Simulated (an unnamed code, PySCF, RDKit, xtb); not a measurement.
# C4H8F2S: ranking a sample of isomers

Which of a sample of isomers of C4H8F2S is the most stable in the gas at 298.15 K, and what are its properties? The sample is small against all isomers, and the most stable one of this formula need not be in it.

Plan: many cheap relaxations first (GFN2-xTB), then density-functional screening, relaxation at B3LYP/def2-SVP, vibrations (at GFN2-xTB) and a final energy. The numbers are computed, not measured.

### 1 Candidates

Isomers were taken from a list of plausible structures; this is a sample, not all of them. That gives 13 candidates.

| label | SMILES | spin |
| --- | --- | --- |
| c061 | CCCSC(F)F | singlet |
| c119 | C[C@H](S)C(C)(F)F | singlet |
| c165 | CSCCC(F)F | singlet |
| c213 | C[C@H](F)S[C@@H](C)F | singlet |
| c255 | C[C@H](S)CC(F)F | singlet |
| c346 | CC(C)SC(F)F | singlet |
| c442 | CCSC(C)(F)F | singlet |
| c530 | FCCCSCF | singlet |
| c626 | CC(C)(S)C(F)F | singlet |
| c654 | CS[C@H](C)C(F)F | singlet |
| c664 | CCSCC(F)F | singlet |
| c832 | FC(F)CCCS | singlet |
| c942 | CSCC(C)(F)F | singlet |

Candidates are built by distance geometry, with a force field where one applies, in up to four conformers (letters a to d).

### 2 Search with GFN2-xTB

All 48 starts are relaxed the same way. One of them, c832a (taken from a list of plausible isomers, embedded by distance geometry and MMFF94), in full:

The input, start.xyz:

```xyz
15
c832a
C      0.404935     0.761207     1.135426
C     -0.302099     0.576212    -0.132244
C      0.634470     0.080566    -1.263706
C      0.027465    -0.028066    -2.652397
F      0.953043    -0.394023     1.529750
F      1.419768     1.693721     0.994743
S     -1.277285    -1.271937    -2.717732
H     -0.274484     1.115182     1.936413
H     -0.683568     1.540154    -0.489555
H     -1.131897    -0.112721    -0.064967
H      1.496129     0.741105    -1.354408
H      1.074569    -0.872435    -0.968346
H      0.753207    -0.263399    -3.431617
H     -0.419076     0.990684    -2.921475
H     -0.464256    -2.349444    -2.524768
```

Command:

```sh
$ xtb start.xyz --gfn 2 --opt
```

The log of the run (excerpt; [...] marks lines left out):

```text
* xtb version 6.7.1
[...]
          :  # basis functions                  42          :
[...]
          :  # electrons                        44          :
[...]
          :  Hamiltonian                  GFN2-xTB          :
[...]
          :  net charge                          0          :
          :  unpaired electrons                  0          :
[...]
   *** convergence criteria satisfied after 10 iterations ***
[...]
   *** GEOMETRY OPTIMIZATION CONVERGED AFTER 12 ITERATIONS ***
[...]
   *** convergence criteria satisfied after 3 iterations ***
[...]
         ::                     SUMMARY                     ::
         :::::::::::::::::::::::::::::::::::::::::::::::::::::
         :: total energy             -25.359764072163 Eh    ::
         :: gradient norm              0.000519785868 Eh/a0 ::
         :: HOMO-LUMO gap              4.568261943487 eV    ::
         ::.................................................::
         :: SCC energy               -25.552059887874 Eh    ::
         :: -> isotropic ES            0.032490293899 Eh    ::
         :: -> anisotropic ES          0.000342247416 Eh    ::
         :: -> anisotropic XC         -0.002054146667 Eh    ::
         :: -> dispersion             -0.009149407792 Eh    ::
         :: repulsion energy           0.192295815711 Eh    ::
         :: add. restraining           0.000000000000 Eh    ::
         :: total charge               0.000000000000 e     ::
         :::::::::::::::::::::::::::::::::::::::::::::::::::::
[...]
        22        2.0000           -0.3791358             -10.3168 (HOMO)
        23                         -0.2112552              -5.7485 (LUMO)
[...]
          | TOTAL ENERGY              -25.359764072163 Eh   |
          | GRADIENT NORM               0.000519785868 Eh/α |
          | HOMO-LUMO GAP               4.568261943487 eV   |
           -------------------------------------------------
[...]
```

### 3 Distinct minima at GFN2-xTB

48 of the 48 relaxations converged; 1 ended on a minimum already found. 47 distinct structures remain, the lowest 22 here:

| label | start | SMILES after | spin | energy (kcal/mol) |
| --- | --- | --- | --- | --- |
| c119a | drawn | C[C@H](S)C(C)(F)F | singlet | 0.0 |
| c119c | drawn | C[C@H](S)C(C)(F)F | singlet | 1.8 |
| c626a | drawn | CC(C)(S)C(F)F | singlet | 2.5 |
| c119b | drawn | C[C@H](S)C(C)(F)F | singlet | 3.6 |
| c626c | drawn | CC(C)(S)C(F)F | singlet | 4.1 |
| c832a | drawn | FC(F)CCCS | singlet | 4.5 |
| c626b | drawn | CC(C)(S)C(F)F | singlet | 4.6 |
| c832b | drawn | FC(F)CCCS | singlet | 4.7 |
| c942a | drawn | CSCC(C)(F)F | singlet | 4.7 |
| c255a | drawn | C[C@H](S)CC(F)F | singlet | 4.7 |
| c255c | drawn | C[C@H](S)CC(F)F | singlet | 5.1 |
| c832c | drawn | FC(F)CCCS | singlet | 5.2 |
| c832d | drawn | FC(F)CCCS | singlet | 5.3 |
| c255b | drawn | C[C@H](S)CC(F)F | singlet | 5.4 |
| c255d | drawn | C[C@H](S)CC(F)F | singlet | 5.6 |
| c942c | drawn | CSCC(C)(F)F | singlet | 6.7 |
| c942d | drawn | CSCC(C)(F)F | singlet | 6.9 |
| c942b | drawn | CSCC(C)(F)F | singlet | 7.6 |
| c165c | drawn | CSCCC(F)F | singlet | 8.3 |
| c442b | drawn | CCSC(C)(F)F | singlet | 8.4 |
| c654b | drawn | CS[C@H](C)C(F)F | singlet | 8.4 |
| c442c | drawn | CCSC(C)(F)F | singlet | 8.5 |

### 4 Single points on the low minima

A choice of the minima (the low ones first, few conformers of a pattern, up to a cap) and the lowest that fell apart get a single point at r2SCAN-D4/def2-SVP on the tight-binding geometry, and one at HF/STO-3G for comparison. The lowest singlets are also tried as triplets at the same geometry (label ending in t). Within 30 kcal/mol but not screened, among others: c119b, c626b, c832c, c832d, c255b, c255d, c942d, c942b, c165a, c442a and 21 more. The first, c119a:

The input, input.yaml:

```yaml
basis:
  gaussian:
    orbitals: def2-SVP
crystal:
  periodic: [false, false, false]
  atoms:
    - {symbol: C, position_ang: [-1.004914, 1.928206, 1.720555]}
    - {symbol: C, position_ang: [-1.010372, 0.468563, 1.292494]}
    - {symbol: C, position_ang: [-1.237575, 0.318768, -0.218220]}
    - {symbol: C, position_ang: [-1.250974, -1.105504, -0.736666]}
    - {symbol: F, position_ang: [-2.425467, 0.925113, -0.530013]}
    - {symbol: F, position_ang: [-0.297470, 1.046979, -0.895782]}
    - {symbol: S, position_ang: [0.534990, -0.375449, 1.790756]}
    - {symbol: H, position_ang: [-0.828223, 2.000015, 2.790488]}
    - {symbol: H, position_ang: [-1.964604, 2.385083, 1.487437]}
    - {symbol: H, position_ang: [-0.223034, 2.473687, 1.195174]}
    - {symbol: H, position_ang: [-1.804207, -0.080832, 1.804289]}
    - {symbol: H, position_ang: [1.348572, 0.417461, 1.096626]}
    - {symbol: H, position_ang: [-0.292125, -1.577263, -0.542370]}
    - {symbol: H, position_ang: [-2.040815, -1.663373, -0.241877]}
    - {symbol: H, position_ang: [-1.436591, -1.088335, -1.807938]}
hamiltonian:
  xc: {name: r2SCAN}
  dispersion: d4
scf:
  lower_state_search: off
```

Command:

```sh
$ dft run input.yaml --threads 4 --pin off --max-ram 7830MiB --events-out events.jsonl --progress --plain --runs-dir runs
```

The log of the run (excerpt; [...] marks lines left out):

```text
Warning: RAYON_NUM_THREADS=4 ignored (pool sized by the plan → 4); use --threads N
Functional definition: r2SCAN
  name "r2SCAN"
[...]
1597 factors; their error is unknown
[...]
mean field -20531.86828804 eV, -754.5322425851 hartree, gradient 4.1e-6 eV, S^2 0.000000; 0 other end points of the search recorded, 0 dependent functions left out
reference -20531.86829747 eV, -754.5322429317 hartree; 33, 33 occupied and 109, 109 virtual orbitals, 1597 factors
Total energy: -20531.96098965 eV, -754.5356493066 hartree
Checks for a lower state left out: stability, starts, cluster_reference, orbital_swaps, neighbouring_geometries, increment
```

Wall time 1.7 s (4 threads of Arm Neoverse V2, shared host); peak memory 0.2 GiB.

Relative energies in kcal/mol, each column from its lowest structure that stays in one piece:

| label | SMILES | spin | GFN2-xTB | HF/STO-3G | r2SCAN-D4/def2-SVP |
| --- | --- | --- | --- | --- | --- |
| c119a | C[C@H](S)C(C)(F)F | singlet | 0.0 | 3.2 | 0.0 |
| c119c | C[C@H](S)C(C)(F)F | singlet | 1.8 | 4.7 | 1.7 |
| c626a | CC(C)(S)C(F)F | singlet | 2.5 | 8.1 | 3.9 |
| c942a | CSCC(C)(F)F | singlet | 4.7 | 0.0 | 4.6 |
| c626c | CC(C)(S)C(F)F | singlet | 4.1 | 8.9 | 5.6 |
| c942c | CSCC(C)(F)F | singlet | 6.7 | 0.8 | 7.6 |
| c832a | FC(F)CCCS | singlet | 4.5 | 7.8 | 8.4 |
| c255a | C[C@H](S)CC(F)F | singlet | 4.7 | 9.7 | 8.6 |
| c442b | CCSC(C)(F)F | singlet | 8.4 | 1.1 | 8.8 |
| c832b | FC(F)CCCS | singlet | 4.7 | 7.9 | 9.0 |
| c255c | C[C@H](S)CC(F)F | singlet | 5.1 | 10.6 | 9.1 |
| c442c | CCSC(C)(F)F | singlet | 8.5 | 1.3 | 9.3 |
| c654b | CS[C@H](C)C(F)F | singlet | 8.4 | 5.1 | 9.8 |
| c664a | CCSCC(F)F | singlet | 9.0 | 6.2 | 11.6 |
| c165c | CSCCC(F)F | singlet | 8.3 | 4.9 | 11.6 |
| c165b | CSCCC(F)F | singlet | 8.9 | 4.7 | 12.3 |
| c119at | C[C@H](S)C(C)(F)F | triplet | – | – | 128.1 |
| c626at | CC(C)(S)C(F)F | triplet | – | – | 128.5 |

### 5 Third filter: density-functional geometries

6 candidates are relaxed at B3LYP/def2-SVP (chosen among the lowest in one piece, one conformer a pattern). The first, c119a:

input.yaml, as its differences from that of step 4:

```diff
@@ -1,4 +1 @@
-basis:
-  gaussian:
-    orbitals: def2-SVP
 crystal:
@@ -21,6 +18,6 @@
     - {symbol: H, position_ang: [-1.436591, -1.088335, -1.807938]}
-hamiltonian:
-  xc: {name: r2SCAN}
-  dispersion: d4
-scf:
-  lower_state_search: off
+basis:
+  gaussian: {orbitals: def2-SVP}
+hamiltonian: {xc: {name: B3LYP}}
+scf: {lower_state_search: off}
+relax: {f_tol: 0.006}
```

Command:

```sh
$ dft run input.yaml --threads 4 --pin off --max-ram 7830MiB --events-out events.jsonl --progress --plain --runs-dir runs
```

The log of the run (excerpt; [...] marks lines left out):

```text
Warning: RAYON_NUM_THREADS=4 ignored (pool sized by the plan → 4); use --threads N
[...]
Functional definition: B3LYP
  name "B3LYP"
[...]
1564 factors; integrals over basis functions are off by at most 3.0e-4 eV
[...]
mean field -20537.90692097 eV, -754.7541582522 hartree, gradient 3.2e-6 eV, S^2 0.000000; 0 other end points of the search recorded, 0 dependent functions left out
[...]
Atom 11 at     1.420127     0.434091     1.080788 Å, force     0.000475     0.000457    -0.000368 eV/Å
Atom 12 at    -0.351954    -1.647907    -0.564001 Å, force    -0.000742     0.000327    -0.000074 eV/Å
Atom 13 at    -2.116390    -1.646960    -0.265908 Å, force     0.000164     0.000087    -0.000681 eV/Å
Atom 14 at    -1.479878    -1.060470    -1.832438 Å, force     0.000215    -0.000168     0.000310 eV/Å
Dipole moment:    -0.052132    -0.128768     0.095249 e Å
Checks for a lower state left out: stability, starts, cluster_reference, orbital_swaps, neighbouring_geometries, increment
```

Wall time 17 s (4 threads of Arm Neoverse V2, shared host); peak memory 0.38 GiB.

Energy change by step (eV): 0.0000, -0.0511, -0.0573, -0.0578, -0.0581, -0.0582, -0.0520, -0.0583, -0.0583.

After the run. Bond lengths: C1–C2 1.529 Å, C2–C3 1.539 Å, C3–C4 1.512 Å, C3–F5 1.376 Å, C3–F6 1.374 Å, C2–S7 1.844 Å, C1–H8 1.099 Å, C1–H9 1.100 Å, C1–H10 1.100 Å, C2–H11 1.102 Å, S7–H12 1.354 Å, C4–H13 1.097 Å, C4–H14 1.100 Å, C4–H15 1.099 Å. Some angles: C1–C2–C3 112.0°, C1–C2–S7 112.5°, C3–C2–S7 111.9°, C2–C3–C4 117.3°, C2–C3–F5 107.3°, C2–C3–F6 108.5°, C4–C3–F5 108.3°, C4–C3–F6 109.1°, F5–C3–F6 105.7°, C1–C2–H11 109.7°.

### 6 The relaxed candidates

| label | spin | r2SCAN-D4/def2-SVP (kcal/mol) | B3LYP/def2-SVP, relaxed (kcal/mol) | time |
| --- | --- | --- | --- | --- |
| c119a | singlet | 0.0 | 0.0 | 17 s |
| c942a | singlet | 4.6 | 2.9 | 15 s |
| c626a | singlet | 3.9 | 4.8 | 12 s |
| c832a | singlet | 8.4 | 6.0 | 11 s |
| c255a | singlet | 8.6 | 6.7 | 17 s |
| c442b | singlet | 8.8 | 7.8 | 16 s |

c119a: Bond lengths: C1–C2 1.529 Å, C2–C3 1.539 Å, C3–C4 1.512 Å, C3–F5 1.376 Å, C3–F6 1.374 Å, C2–S7 1.844 Å, C1–H8 1.099 Å, C1–H9 1.100 Å, C1–H10 1.100 Å, C2–H11 1.102 Å, S7–H12 1.354 Å, C4–H13 1.097 Å, C4–H14 1.100 Å, C4–H15 1.099 Å. Some angles: C1–C2–C3 112.0°, C1–C2–S7 112.5°, C3–C2–S7 111.9°, C2–C3–C4 117.3°, C2–C3–F5 107.3°, C2–C3–F6 108.5°, C4–C3–F5 108.3°, C4–C3–F6 109.1°, F5–C3–F6 105.7°, C1–C2–H11 109.7°.

c942a: Bond lengths: C2–C3 1.528 Å, C3–C4 1.511 Å, C3–F5 1.376 Å, C3–F6 1.374 Å, C1–S7 1.824 Å, C2–S7 1.823 Å, C1–H8 1.097 Å, C1–H9 1.099 Å, C1–H10 1.101 Å, C2–H11 1.100 Å, C2–H12 1.102 Å, C4–H13 1.100 Å, C4–H14 1.099 Å, C4–H15 1.098 Å. Some angles: C2–C3–C4 116.9°, C2–C3–F5 108.8°, C2–C3–F6 106.8°, C4–C3–F5 109.0°, C4–C3–F6 109.1°, F5–C3–F6 105.7°, C3–C2–S7 116.4°, C1–S7–C2 101.5°, C3–C2–H11 108.4°, C3–C2–H12 107.8°.

c626a: Bond lengths: C1–C2 1.534 Å, C2–C3 1.532 Å, C2–C4 1.533 Å, C4–F5 1.362 Å, C4–F6 1.365 Å, C2–S7 1.859 Å, C1–H8 1.100 Å, C1–H9 1.100 Å, C1–H10 1.102 Å, C3–H11 1.102 Å, C3–H12 1.099 Å, C3–H13 1.099 Å, S7–H14 1.353 Å, C4–H15 1.103 Å. Some angles: C1–C2–C3 111.5°, C1–C2–C4 109.2°, C1–C2–S7 106.2°, C3–C2–C4 110.5°, C3–C2–S7 111.5°, C4–C2–S7 107.8°, C2–C4–F5 110.9°, C2–C4–F6 110.0°, F5–C4–F6 106.8°, C2–C1–H8 109.8°.

c832a: Bond lengths: C1–C2 1.512 Å, C2–C3 1.530 Å, C3–C4 1.529 Å, C1–F5 1.365 Å, C1–F6 1.366 Å, C4–S7 1.841 Å, C1–H8 1.105 Å, C2–H9 1.104 Å, C2–H10 1.102 Å, C3–H11 1.104 Å, C3–H12 1.103 Å, C4–H13 1.100 Å, C4–H14 1.102 Å, S7–H15 1.354 Å. Some angles: C1–C2–C3 113.3°, C2–C1–F5 110.5°, C2–C1–F6 110.6°, F5–C1–F6 107.1°, C2–C3–C4 114.2°, C3–C4–S7 115.6°, C1–C2–H9 107.6°, C1–C2–H10 108.2°, C3–C2–H9 110.6°, C3–C2–H10 110.1°.

### 7 Vibrations and thermal terms

The lowest few in one piece go on as finalists (c442b drops out). In this search the thermal terms come from GFN2-xTB at its own nearest minimum. The first, c119a:

The input, start.xyz:

```xyz
15
c119a
C     -1.040042     1.935865     1.726632
C     -0.960237     0.471184     1.294771
C     -1.203425     0.302539    -0.215783
C     -1.288951    -1.109260    -0.750904
F     -2.379591     0.950179    -0.516629
F     -0.219589     0.982053    -0.893658
S      0.605365    -0.339900     1.835180
H     -0.892088     2.020825     2.812003
H     -2.020246     2.360982     1.464179
H     -0.264461     2.531333     1.221807
H     -1.741449    -0.111435     1.808912
H      1.420127     0.434091     1.080788
H     -0.351954    -1.647907    -0.564001
H     -2.116390    -1.646960    -0.265908
H     -1.479878    -1.060470    -1.832438
```

Command:

```sh
$ xtb start.xyz --gfn 2 --ohess tight
```

The log of the run (excerpt; [...] marks lines left out):

```text
[...]
         ::                     SUMMARY                     ::
         :::::::::::::::::::::::::::::::::::::::::::::::::::::
         :: total energy             -25.366933662524 Eh    ::
         :: gradient norm              0.000229781298 Eh/a0 ::
         :: HOMO-LUMO gap              4.497400237714 eV    ::
         ::.................................................::
         :: SCC energy               -25.561762562061 Eh    ::
         :: -> isotropic ES            0.033870197511 Eh    ::
         :: -> anisotropic ES          0.000544395365 Eh    ::
         :: -> anisotropic XC         -0.001317907010 Eh    ::
         :: -> dispersion             -0.009929353382 Eh    ::
         :: repulsion energy           0.194828899537 Eh    ::
         :: add. restraining           0.000000000000 Eh    ::
         :: total charge              -0.000000000000 e     ::
         :::::::::::::::::::::::::::::::::::::::::::::::::::::
[...]
          | TOTAL ENERGY              -25.366933662526 Eh   |
          | TOTAL ENTHALPY            -25.245052747228 Eh   |
          | TOTAL FREE ENERGY         -25.288166934927 Eh   |
          | GRADIENT NORM               0.000229881743 Eh/α |
[...]
```

### 8 Zero-point energy and free-energy terms

As xtb prints them, at 298.15 K, with its own treatment of low modes:

| label | SMILES | spin | lowest mode (cm⁻¹) | zero-point (kcal/mol) | G − E (kcal/mol) |
| --- | --- | --- | --- | --- | --- |
| c119a | C[C@H](S)C(C)(F)F | singlet | 62 | 70.3 | 49.4 |
| c942a | CSCC(C)(F)F | singlet | 40 | 71.3 | 50.0 |
| c626a | CC(C)(S)C(F)F | singlet | 80 | 70.5 | 49.7 |
| c832a | FC(F)CCCS | singlet | 40 | 71.2 | 49.9 |
| c255a | C[C@H](S)CC(F)F | singlet | 59 | 70.9 | 49.7 |

### 9 Last filter: a higher level

Each finalist gets a single point at CCSD(T)/def2-SVP + MP2/def2-TZVPP - MP2/def2-SVP.

c119a, CCSD(T)/def2-SVP:

The input, input.yaml:

```yaml
crystal:
  periodic: [false, false, false]
  atoms:
    - {symbol: C, position_ang: [-1.040042, 1.935865, 1.726632]}
    - {symbol: C, position_ang: [-0.960237, 0.471184, 1.294771]}
    - {symbol: C, position_ang: [-1.203425, 0.302539, -0.215783]}
    - {symbol: C, position_ang: [-1.288951, -1.109260, -0.750904]}
    - {symbol: F, position_ang: [-2.379591, 0.950179, -0.516629]}
    - {symbol: F, position_ang: [-0.219589, 0.982053, -0.893658]}
    - {symbol: S, position_ang: [0.605365, -0.339900, 1.835180]}
    - {symbol: H, position_ang: [-0.892088, 2.020825, 2.812003]}
    - {symbol: H, position_ang: [-2.020246, 2.360982, 1.464179]}
    - {symbol: H, position_ang: [-0.264461, 2.531333, 1.221807]}
    - {symbol: H, position_ang: [-1.741449, -0.111435, 1.808912]}
    - {symbol: H, position_ang: [1.420127, 0.434091, 1.080788]}
    - {symbol: H, position_ang: [-0.351954, -1.647907, -0.564001]}
    - {symbol: H, position_ang: [-2.116390, -1.646960, -0.265908]}
    - {symbol: H, position_ang: [-1.479878, -1.060470, -1.832438]}
basis:
  gaussian:
    orbitals: def2-SVP
magnetization:
  spin_polarized: false
correlation:
  method: ccsd_t
  frozen_orbitals: {H: 0, C: 1, F: 1, S: 5}
```

Command:

```sh
$ dft run input.yaml --threads 4 --pin off --max-ram 7830MiB --events-out events.jsonl --progress --plain --runs-dir runs
```

The log of the run (excerpt; [...] marks lines left out):

```text
Warning: RAYON_NUM_THREADS=4 ignored (pool sized by the plan → 4); use --threads N
Functional definition: HF
  name "HF"
[...]
1417 factors; integrals over basis functions are off by at most 1.6e-3 eV
[...]
mean field -20467.07285925 eV, -752.1510544970 hartree, gradient 1.7e-6 eV, S^2 0.000000; 0 other end points of the search recorded, 0 dependent functions left out
11 core orbitals not correlated: weight in the atoms' cores, before any rotation towards them, 1.000 or more for the frozen orbitals, at most 0.000 for the correlated occupied ones
reference -20467.07285925 eV, -752.1510544970 hartree; 22, 22 occupied and 109, 109 virtual orbitals, 1417 factors
second order -29.05066314 eV of doubles, -0.00000000 eV of singles
cycle   1  -29.99895614 eV  change   -9.5e-1 eV  update   1.1e-1
[...]
cycle   9  -30.85266840 eV  change   -2.3e-6 eV  update   1.5e-5
perturbative correction -0.82295603 eV, -0.0302430762 hartree
Total energy: -20498.74848367 eV, -753.3151122243 hartree
```

Run time: 26 s. Hardware: 4 threads of Arm Neoverse V2, shared host; peak memory 1.2 GiB.

### 10 c119a at MP2/def2-TZVPP

input.yaml, as its differences from that of step 9:

```diff
@@ -20,7 +20,5 @@
   gaussian:
-    orbitals: def2-SVP
-magnetization:
-  spin_polarized: false
+    orbitals: def2-TZVPP
 correlation:
-  method: ccsd_t
+  method: mp2
   frozen_orbitals: {H: 0, C: 1, F: 1, S: 5}
```

Command:

```sh
$ dft run input.yaml --threads 4 --pin off --max-ram 7830MiB --events-out events.jsonl --progress --plain --runs-dir runs
```

The log of the run (excerpt; [...] marks lines left out):

```text
Warning: RAYON_NUM_THREADS=4 ignored (pool sized by the plan → 4); use --threads N
[... 2 set-up lines as earlier in the session ...]
[...]
2040 factors; integrals over basis functions are off by at most 9.6e-4 eV
[...]
mean field -20482.24408756 eV, -752.7085868540 hartree, gradient 1.6e-6 eV, S^2 0.000000; 0 other end points of the search recorded, 0 dependent functions left out
11 core orbitals not correlated: weight in the atoms' cores, before any rotation towards them, 1.000 or more for the frozen orbitals, at most 0.000 for the correlated occupied ones
reference -20482.24408756 eV, -752.7085868540 hartree; 22, 22 occupied and 307, 307 virtual orbitals, 2040 factors
second order -37.15207891 eV of doubles, -0.00000000 eV of singles
Total energy: -20519.39616647 eV, -754.0739005714 hartree
```

Run time: 7.5 s. Hardware: 4 threads of Arm Neoverse V2, shared host; peak memory 1.2 GiB.

### 11 c942a at CCSD(T)/def2-SVP

The input, input.yaml:

```yaml
crystal:
  periodic: [false, false, false]
  atoms:
    - symbol: C
      position_ang: [-1.813447, 2.547226, 1.217757]
    - symbol: C
      position_ang: [0.016460, 0.400080, 1.098522]
    - symbol: C
      position_ang: [-0.404168, -0.330446, -0.175660]
    - symbol: C
      position_ang: [-1.291515, -1.542164, -0.007761]
    - symbol: F
      position_ang: [-1.023901, 0.564867, -1.016680]
    - symbol: F
      position_ang: [0.751915, -0.705707, -0.817304]
    - symbol: S
      position_ang: [-1.329315, 1.051000, 2.142120]
    - symbol: H
      position_ang: [-2.214498, 2.299841, 0.226699]
    - symbol: H
      position_ang: [-2.593422, 3.036658, 1.818554]
    - symbol: H
      position_ang: [-0.961154, 3.236178, 1.114321]
    - symbol: H
      position_ang: [0.579391, -0.301914, 1.731641]
    - symbol: H
      position_ang: [0.703324, 1.211403, 0.809407]
    - symbol: H
      position_ang: [-0.772328, -2.311375, 0.581938]
    - symbol: H
      position_ang: [-1.527459, -1.949669, -1.001050]
    - symbol: H
      position_ang: [-2.219465, -1.260023, 0.506994]
basis:
  gaussian:
    orbitals: def2-SVP
correlation:
  method: ccsd_t
  frozen_orbitals: {H: 0, C: 1, F: 1, S: 5}
```

Command:

```sh
$ dft run input.yaml --threads 4 --pin off --max-ram 7830MiB --events-out events.jsonl --progress --plain --runs-dir runs
```

The log of the run (excerpt; [...] marks lines left out):

```text
Warning: RAYON_NUM_THREADS=4 ignored (pool sized by the plan → 4); use --threads N
[... 2 set-up lines as earlier in the session ...]
[...]
1417 factors; integrals over basis functions are off by at most 1.2e-3 eV
[...]
mean field -20466.90781494 eV, -752.1449892306 hartree, gradient 1.6e-6 eV, S^2 0.000000; 0 other end points of the search recorded, 0 dependent functions left out
11 core orbitals not correlated: weight in the atoms' cores, before any rotation towards them, 1.000 or more for the frozen orbitals, at most 0.000 for the correlated occupied ones
reference -20466.90781494 eV, -752.1449892306 hartree; 22, 22 occupied and 109, 109 virtual orbitals, 1417 factors
second order -28.95482314 eV of doubles, -0.00000000 eV of singles
cycle   1  -29.91031906 eV  change   -9.6e-1 eV  update   1.1e-1
[...]
cycle   9  -30.76238790 eV  change   -5.2e-7 eV  update   1.7e-5
perturbative correction -0.81652346 eV, -0.0300066837 hartree
Total energy: -20498.48672630 eV, -753.3054928183 hartree
```

It took 27 s on 4 threads of Arm Neoverse V2, shared host; peak memory 1.2 GiB.

(Part 1 of 2 ends here.)
